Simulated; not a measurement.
# GaH3S3: geometry optimisation

Aim: relax GaH3S3 at this level.

The runs use an electronic-structure code; RKS wB97X-V/def2-SVP.

## 1. Where the work starts

SMILES `[SH][Ga]([SH])[SH]`, 7 atoms, charge 0, spin multiplicity 1.

Atoms are counted from 1 here; the program's logs count them from 0.

Bond lengths: S1–Ga2 2.222 Å, S1–H5 1.363 Å, Ga2–S3 2.218 Å, Ga2–S4 2.216 Å, S3–H6 1.363 Å, S4–H7 1.364 Å. Angles: Ga2–S1–H5 93.8°, S1–Ga2–S3 124.3°, S1–Ga2–S4 119.5°, S3–Ga2–S4 116.3°, Ga2–S3–H6 93.7°, Ga2–S4–H7 93.1°.

As a file:

| atom | x (Å) | y (Å) | z (Å) |
| --- | --- | --- | --- |
| S1 | 0.6926 | 0.8620 | -1.5914 |
| Ga2 | 0.1056 | -0.1707 | 0.2865 |
| S3 | -1.9891 | -0.4176 | 0.9731 |
| S4 | 1.6745 | -1.0263 | 1.5960 |
| H5 | -0.5949 | 1.0765 | -1.9830 |
| H6 | -2.5061 | 0.3051 | -0.0603 |
| H7 | 2.6787 | -0.6971 | 0.7334 |

## 2. Relaxation

input.yaml reads:

```yaml
crystal:
  periodic: [false, false, false]
  atoms:
    - { symbol: S, position_ang: [0.692614, 0.861962, -1.591426] }
    - { symbol: Ga, position_ang: [0.105552, -0.170707, 0.286498] }
    - { symbol: S, position_ang: [-1.989138, -0.417596, 0.97314] }
    - { symbol: S, position_ang: [1.674539, -1.026289, 1.59605] }
    - { symbol: H, position_ang: [-0.594937, 1.076549, -1.98304] }
    - { symbol: H, position_ang: [-2.506057, 0.305069, -0.060289] }
    - { symbol: H, position_ang: [2.678727, -0.697087, 0.733367] }
basis:
  gaussian: { orbitals: def2-SVP }
hamiltonian:
  xc: { name: wB97X-V }
output:
  forces: true
relax:
  f_tol: 0.003
  max_steps: 120
```

Launch:

```sh
$ dft run input.yaml --threads 1 --pin off --max-ram 2560MiB --backend cpu --events-out ev --progress --plain --runs-dir out
```

What it wrote:

```text
Warning: RAYON_NUM_THREADS=1 ignored (pool sized by the plan → 1); use --threads N
The last accepted step is kept in <dir> (removed where the run ends without a failure and the disk answers)
Engine: dft, aarch64-unknown-linux-gnu
Functional definition: wB97X-V
  parameter omega = 0.3/bohr
  parameter cx = 0.167
  parameter cx1 = 0.603
  parameter cx2 = 1.194
  parameter css0 = 0.556
  parameter css1 = -0.257
  parameter cos0 = 1.219
  parameter cos1 = -1.850
  parameter b = 6.0
  parameter c = 0.01
  exchange = spin_sum(e_x_unif_sr(omega)*poly(b97_u_x, 1 - cx, cx1, cx2)) + cx*exact_x_sr(omega) + exact_x_lr(omega)
  correlation = spin_sum(e_c_pw_same_spin*poly(b97_u_same, css0, css1))
      + integral(e_c_pw_opposite_spin*poly(b97_u_opposite, cos0, cos1)) + vv10(b, c)
1010 factors; integrals over basis functions are off by at most 2.6e-4 eV
300 factors; integrals over basis functions are off by at most 1.1e-6 eV
mean field evaluation 1: about -84907.8031 eV, gradient 2.6e1 eV
mean field evaluation 2: about -84908.6229 eV, gradient 2.5e1 eV
mean field evaluation 4: about -84909.5942 eV, gradient 8.1e-1 eV
mean field evaluation 8: about -84909.5949 eV, gradient 1.1e-2 eV
mean field -84909.59488851 eV, -3120.3700583623 hartree, gradient 6.5e-5 eV, S^2 0.000000; 0 other end points of the search recorded, 0 dependent functions left out
the calculation of the forces begins
reference -84909.59488683 eV, -3120.3700583004 hartree; 41, 41 occupied and 60, 60 virtual orbitals, 1010 factors
relax step   1: F+E_penalty+E_count = -84909.59488851 eV  Δ(F+E_penalty+E_count) = +0.000e0 eV  max|allowed force component| = 5.281e-1 eV/Å  Δτ_max = 0.0000 Å  (24 SCF iters, accepted)
these checks for a lower state are left out or cut short: starts, cluster_reference, orbital_swaps, neighbouring_geometries, increment
1010 factors; integrals over basis functions are off by at most 2.9e-4 eV
300 factors; integrals over basis functions are off by at most 1.1e-6 eV
mean field evaluation 16: about -84909.6168 eV, gradient 2.3e-2 eV
mean field -84909.61396362 eV, -3120.3707593596 hartree, gradient 8.2e-5 eV, S^2 0.000000; 0 other end points of the search recorded, 0 dependent functions left out
the calculation of the forces begins
reference -84909.61396193 eV, -3120.3707592975 hartree; 41, 41 occupied and 60, 60 virtual orbitals, 1010 factors
relax step   2: F+E_penalty+E_count = -84909.61396362 eV  Δ(F+E_penalty+E_count) = -1.908e-2 eV  max|allowed force component| = 1.758e-1 eV/Å  Δτ_max = 0.0385 Å  (26 SCF iters, accepted)
these checks for a lower state are left out or cut short: starts, cluster_reference, orbital_swaps, neighbouring_geometries, increment
1010 factors; integrals over basis functions are off by at most 2.9e-4 eV
300 factors; integrals over basis functions are off by at most 1.0e-6 eV
mean field -84909.62136910 eV, -3120.3710315058 hartree, gradient 8.5e-5 eV, S^2 0.000000; 0 other end points of the search recorded, 0 dependent functions left out
the calculation of the forces begins
reference -84909.62136742 eV, -3120.3710314441 hartree; 41, 41 occupied and 60, 60 virtual orbitals, 1010 factors
relax step   3: F+E_penalty+E_count = -84909.62136910 eV  Δ(F+E_penalty+E_count) = -7.405e-3 eV  max|allowed force component| = 6.817e-2 eV/Å  Δτ_max = 0.0472 Å  (25 SCF iters, accepted)
these checks for a lower state are left out or cut short: starts, cluster_reference, orbital_swaps, neighbouring_geometries, increment
1010 factors; integrals over basis functions are off by at most 2.9e-4 eV
300 factors; integrals over basis functions are off by at most 1.0e-6 eV
mean field -84909.62172409 eV, -3120.3710445516 hartree, gradient 1.5e-5 eV, S^2 0.000000; 0 other end points of the search recorded, 0 dependent functions left out
the calculation of the forces begins
reference -84909.62172241 eV, -3120.3710444899 hartree; 41, 41 occupied and 60, 60 virtual orbitals, 1010 factors
relax step   4: F+E_penalty+E_count = -84909.62172409 eV  Δ(F+E_penalty+E_count) = -3.550e-4 eV  max|allowed force component| = 1.910e-2 eV/Å  Δτ_max = 0.0025 Å  (23 SCF iters, accepted)
these checks for a lower state are left out or cut short: starts, cluster_reference, orbital_swaps, neighbouring_geometries, increment
1010 factors; integrals over basis functions are off by at most 2.8e-4 eV
300 factors; integrals over basis functions are off by at most 1.0e-6 eV
mean field evaluation 32: about -84909.6250 eV, gradient 1.1e-2 eV
mean field -84909.62206982 eV, -3120.3710572568 hartree, gradient 8.4e-5 eV, S^2 0.000000; 0 other end points of the search recorded, 0 dependent functions left out
the calculation of the forces begins
reference -84909.62206813 eV, -3120.3710571950 hartree; 41, 41 occupied and 60, 60 virtual orbitals, 1010 factors
relax step   5: F+E_penalty+E_count = -84909.62206982 eV  Δ(F+E_penalty+E_count) = -3.457e-4 eV  max|allowed force component| = 3.783e-3 eV/Å  Δτ_max = 0.0226 Å  (26 SCF iters, accepted)
these checks for a lower state are left out or cut short: starts, cluster_reference, orbital_swaps, neighbouring_geometries, increment
1010 factors; integrals over basis functions are off by at most 2.8e-4 eV
300 factors; integrals over basis functions are off by at most 1.1e-6 eV
mean field -84909.62188912 eV, -3120.3710506162 hartree, gradient 8.4e-5 eV, S^2 0.000000; 0 other end points of the search recorded, 0 dependent functions left out
the calculation of the forces begins
reference -84909.62188743 eV, -3120.3710505544 hartree; 41, 41 occupied and 60, 60 virtual orbitals, 1010 factors
relax step   6: F+E_penalty+E_count = -84909.62188912 eV  Δ(F+E_penalty+E_count) = +1.807e-4 eV  max|allowed force component| = 3.807e-2 eV/Å  Δτ_max = 0.0270 Å  (26 SCF iters, rejected (line search))
these checks for a lower state are left out or cut short: starts, cluster_reference, orbital_swaps, neighbouring_geometries, increment
1010 factors; integrals over basis functions are off by at most 2.8e-4 eV
300 factors; integrals over basis functions are off by at most 1.1e-6 eV
mean field -84909.62213853 eV, -3120.3710597820 hartree, gradient 8.5e-5 eV, S^2 0.000000; 0 other end points of the search recorded, 0 dependent functions left out
the calculation of the forces begins
reference -84909.62213685 eV, -3120.3710597201 hartree; 41, 41 occupied and 60, 60 virtual orbitals, 1010 factors
relax step   7: F+E_penalty+E_count = -84909.62213853 eV  Δ(F+E_penalty+E_count) = -6.871e-5 eV  max|allowed force component| = 6.834e-3 eV/Å  Δτ_max = 0.0129 Å  (26 SCF iters, accepted)
these checks for a lower state are left out or cut short: starts, cluster_reference, orbital_swaps, neighbouring_geometries, increment
1010 factors; integrals over basis functions are off by at most 2.8e-4 eV
300 factors; integrals over basis functions are off by at most 1.1e-6 eV
mean field -84909.62216758 eV, -3120.3710608494 hartree, gradient 8.6e-5 eV, S^2 0.000000; 0 other end points of the search recorded, 0 dependent functions left out
the calculation of the forces begins
reference -84909.62216590 eV, -3120.3710607876 hartree; 41, 41 occupied and 60, 60 virtual orbitals, 1010 factors
relax step   8: F+E_penalty+E_count = -84909.62216758 eV  Δ(F+E_penalty+E_count) = -2.905e-5 eV  max|allowed force component| = 1.095e-2 eV/Å  Δτ_max = 0.0139 Å  (26 SCF iters, accepted)
these checks for a lower state are left out or cut short: starts, cluster_reference, orbital_swaps, neighbouring_geometries, increment
1010 factors; integrals over basis functions are off by at most 2.8e-4 eV
300 factors; integrals over basis functions are off by at most 1.1e-6 eV
mean field -84909.62217464 eV, -3120.3710611090 hartree, gradient 8.3e-5 eV, S^2 0.000000; 0 other end points of the search recorded, 0 dependent functions left out
the calculation of the forces begins
reference -84909.62217296 eV, -3120.3710610471 hartree; 41, 41 occupied and 60, 60 virtual orbitals, 1010 factors
relax step   9: F+E_penalty+E_count = -84909.62217464 eV  Δ(F+E_penalty+E_count) = -7.062e-6 eV  max|allowed force component| = 2.911e-3 eV/Å  Δτ_max = 0.0023 Å  (21 SCF iters, accepted)
1010 factors; integrals over basis functions are off by at most 2.8e-4 eV
300 factors; integrals over basis functions are off by at most 1.1e-6 eV
mean field evaluation 64: about -84909.6222 eV, gradient 1.0e-2 eV
mean field -84909.62217464 eV, -3120.3710611090 hartree, gradient 8.3e-5 eV, S^2 0.000000; 1 other end points of the search recorded, 0 dependent functions left out
the calculation of the forces begins
reference -84909.62217296 eV, -3120.3710610471 hartree; 41, 41 occupied and 60, 60 virtual orbitals, 1010 factors
Total energy: -84909.62217296 eV, -3120.3710610471 hartree
Atom 0 at     0.672666     0.804345    -1.587739 Å, force    -0.002911     0.000504     0.000098 eV/Å
Atom 1 at     0.104785    -0.182789     0.289700 Å, force    -0.001413     0.000230    -0.000401 eV/Å
Atom 2 at    -1.969175    -0.371715     0.975789 Å, force     0.001569     0.001512    -0.002392 eV/Å
Atom 3 at     1.667550    -1.033311     1.565701 Å, force    -0.001016    -0.000844     0.001511 eV/Å
Atom 4 at    -0.586830     1.121095    -1.948997 Å, force     0.002546    -0.000852     0.000814 eV/Å
Atom 5 at    -2.502690     0.266192    -0.085286 Å, force     0.000551    -0.001145     0.001569 eV/Å
Atom 6 at     2.674995    -0.671915     0.745132 Å, force     0.000673     0.000595    -0.001199 eV/Å
Dipole moment:    -0.116130     0.187708    -0.319179 e Å
```

Run time: 3.9 min. Hardware: 1 thread of Arm Neoverse N1, shared host; peak memory 0.35 GiB.

The steps of the relaxation:

| step | energy from step 1 (eV) | largest force component (eV/Å) |
| --- | --- | --- |
| 1 | 0.0000 | 0.5281 |
| 2 | -0.0191 | 0.1758 |
| 3 | -0.0265 | 0.0682 |
| 4 | -0.0268 | 0.0191 |
| 5 | -0.0272 | 0.0038 |
| 6 | -0.0270 | 0.0381 |
| 7 | -0.0272 | 0.0068 |
| 8 | -0.0273 | 0.0109 |
| 9 | -0.0273 | 0.0029 |

Bonds that changed most:

| bond | before (Å) | after (Å) | change (Å) |
| --- | --- | --- | --- |
| S1–Ga2 | 2.222 | 2.196 | -0.026 |
| Ga2–S4 | 2.216 | 2.189 | -0.026 |
| Ga2–S3 | 2.218 | 2.193 | -0.025 |
| S4–H7 | 1.364 | 1.349 | -0.016 |
| S1–H5 | 1.363 | 1.348 | -0.015 |
| S3–H6 | 1.363 | 1.348 | -0.015 |

## 3. What came out

| quantity | value |
| --- | --- |
| energy gained | 0.0273 eV |
| root mean square move | 0.044 Å |
| dipole moment | 1.86 D |

What this shows: Bond lengths: S1–Ga2 2.196 Å, S1–H5 1.348 Å, Ga2–S3 2.193 Å, Ga2–S4 2.189 Å, S3–H6 1.348 Å, S4–H7 1.349 Å. Angles: Ga2–S1–H5 95.3°, S1–Ga2–S3 123.4°, S1–Ga2–S4 119.2°, S3–Ga2–S4 117.3°, Ga2–S3–H6 95.0°, Ga2–S4–H7 94.3°. No frequencies were computed here.
